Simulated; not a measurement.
**C2H2BF (SMILES C#CBF): wB97X/6-311+G(d,p)**

Aim: the vertical electron affinity of C2H2BF at wB97X/6-311+G**, from 2 runs. 

Program for the calculation: unnamed code.

68 further runs of the same task are left out: 68 set aside as unsound or not needed. Runs told in other sessions of the task aren't counted.

## Step 1: The system as given

C2H2BF has 6 atoms, charge 0, and is taken as a singlet. As SMILES, `C#CBF`. Geometry: relaxed at PBE0-D4/def2-TZVP.

Bond lengths: C1–C2 1.206 Å, C2–B3 1.520 Å, B3–F4 1.320 Å, C1–H5 1.066 Å, B3–H6 1.195 Å. Angles: C1–C2–B3 177.2°, C2–B3–F4 119.6°, C2–C1–H5 179.5°, C2–B3–H6 122.2°, F4–B3–H6 118.2°.

## Step 2: A single-point energy at wB97X/6-311+G(d,p)

Contents of molecule.yaml:

```yaml
crystal:
  periodic: [false, false, false]
  atoms:
    - symbol: C
      position_ang: [-0.021100, 0.988400, -1.258500]
    - symbol: C
      position_ang: [0.000900, 0.222400, -0.327200]
    - symbol: B
      position_ang: [0.026000, -0.684600, 0.891800]
    - symbol: F
      position_ang: [0.064900, -1.994400, 0.729000]
    - symbol: H
      position_ang: [-0.040400, 1.658500, -2.087600]
    - symbol: H
      position_ang: [0.011700, -0.254300, 2.006400]
basis:
  gaussian:
    orbitals: 6-311+G_st__st_.json
output: {orbitals: {seedname: orbitals}}
hamiltonian:
  xc: {name: wB97X}
accuracy: high
```

The basis set 6-311+G** is read from a file made from the Basis Set Exchange's data (not shown).

Started as:

```
$ dft run molecule.yaml --threads 1 --pin off --max-ram 2610MiB --events-out events.jsonl --progress --plain --runs-dir runs
```

Log:

```text
Warning: RAYON_NUM_THREADS=1 ignored (pool sized by the plan → 1); use --threads N
Functional definition: wB97X
  name "wB97X"
  parameter omega = 0.3/bohr
  parameter cx = 0.157706
  parameter cx1 = 0.726479
  parameter cx2 = 1.04760
  parameter cx3 = -5.70635
  parameter cx4 = 13.2794
  parameter css1 = -4.33879
  parameter css2 = 18.2308
  parameter css3 = -31.7430
  parameter css4 = 17.2901
  parameter cos1 = 2.37031
  parameter cos2 = -11.3995
  parameter cos3 = 6.58405
  parameter cos4 = -3.78132
  exchange = spin_sum(e_x_unif_sr(omega)*poly(b97_u_x, 1 - cx, cx1, cx2, cx3, cx4)) + cx*exact_x_sr(omega)
      + exact_x_lr(omega)
  correlation = spin_sum(e_c_pw_same_spin*poly(b97_u_same, 1, css1, css2, css3, css4))
      + integral(e_c_pw_opposite_spin*poly(b97_u_opposite, 1, cos1, cos2, cos3, cos4))
1770 factors; integrals over basis functions are off by at most 3.4e-9 eV
379 factors; integrals over basis functions are off by at most 1.7e-9 eV
mean field evaluation 1: about -5495.9367 eV, gradient 4.1e1 eV
mean field evaluation 2: about -5497.4115 eV, gradient 3.5e1 eV
mean field evaluation 4: about -5499.2478 eV, gradient 1.6e0 eV
mean field evaluation 8: about -5499.2558 eV, gradient 1.9e-1 eV
mean field evaluation 16: about -5499.2559 eV, gradient 2.4e-5 eV
mean field -5499.25589324 eV, -202.0939265471 hartree, gradient 8.7e-8 eV, S^2 0.000000; 0 other end points of the search recorded, 0 dependent functions left out
reference -5499.25588737 eV, -202.0939263313 hartree; 14, 14 occupied and 86, 86 virtual orbitals, 1770 factors
Total energy: -5499.25588737 eV, -202.0939263313 hartree
```

Wall time 18 s (1 thread of Arm Neoverse V1, shared host); peak memory 0.42 GiB.

## Step 3: The doublet anion

Contents of input.yaml:

```yaml
crystal:
  periodic: [false, false, false]
  atoms:
    - {symbol: C, position_ang: [-0.021100, 0.988400, -1.258500]}
    - {symbol: C, position_ang: [0.000900, 0.222400, -0.327200]}
    - {symbol: B, position_ang: [0.026000, -0.684600, 0.891800]}
    - {symbol: F, position_ang: [0.064900, -1.994400, 0.729000]}
    - {symbol: H, position_ang: [-0.040400, 1.658500, -2.087600]}
    - {symbol: H, position_ang: [0.011700, -0.254300, 2.006400]}
basis:
  gaussian:
    orbitals: 6-311+G_st__st_.json
total_charge: -1
magnetization:
  spin_polarized: true
  initial_magnetization: 1
hamiltonian:
  xc: {name: wB97X}
accuracy: high
output: {orbitals: {seedname: orbitals}}
```

The basis set 6-311+G** is read from a file made from the Basis Set Exchange's data (not shown).

Started as:

```
$ dft run input.yaml --threads 1 --pin off --max-ram 2610MiB --events-out events.jsonl --progress --plain --runs-dir runs
```

Log, shortened:

```text
Warning: RAYON_NUM_THREADS=1 ignored (pool sized by the plan → 1); use --threads N
[... 2 set-up lines as earlier in the session ...]
[...]
      + exact_x_lr(omega)
[...]
      + integral(e_c_pw_opposite_spin*poly(b97_u_opposite, 1, cos1, cos2, cos3, cos4))
1770 factors; integrals over basis functions are off by at most 3.4e-9 eV
379 factors; integrals over basis functions are off by at most 1.7e-9 eV
[...]
mean field -5499.05954284 eV, -202.0867108029 hartree, gradient 6.7e-8 eV, S^2 0.762199; 2 other end points of the search recorded, 0 dependent functions left out
reference -5499.05954133 eV, -202.0867107475 hartree; 15, 14 occupied and 85, 86 virtual orbitals, 1770 factors
Total energy: -5499.05954133 eV, -202.0867107475 hartree
```

Run time: 47 s. Hardware: 1 thread of Arm Neoverse V1, shared host; peak memory 0.71 GiB.

## Step 4: Summary of results

Level: wB97X/6-311+G**.

```
                                         quantity          value
                     singlet C2H2BF: total energy  -202.09393 Eh
                      singlet C2H2BF: HOMO energy      -11.10 eV
                      singlet C2H2BF: LUMO energy        0.27 eV
                    singlet C2H2BF: HOMO–LUMO gap       11.37 eV
                      doublet anion: total energy  -202.08671 Eh
doublet anion: HOMO energy (highest over α and β)        0.15 eV
 doublet anion: LUMO energy (lowest over α and β)        4.88 eV
                              doublet anion: ⟨S²⟩          0.762
vertical electron affinity (to the doublet anion)      -0.196 eV
```

What this shows: The anion lies 0.20 eV (4.5 kcal/mol) above the neutral: the electron isn't bound at this level, and such a value depends on the basis. The HOMO (doublet anion) lies at positive energy, 0.15 eV, from the functional's self-interaction, a short basis or an electron that isn't bound; only total energies against the neutral tell.
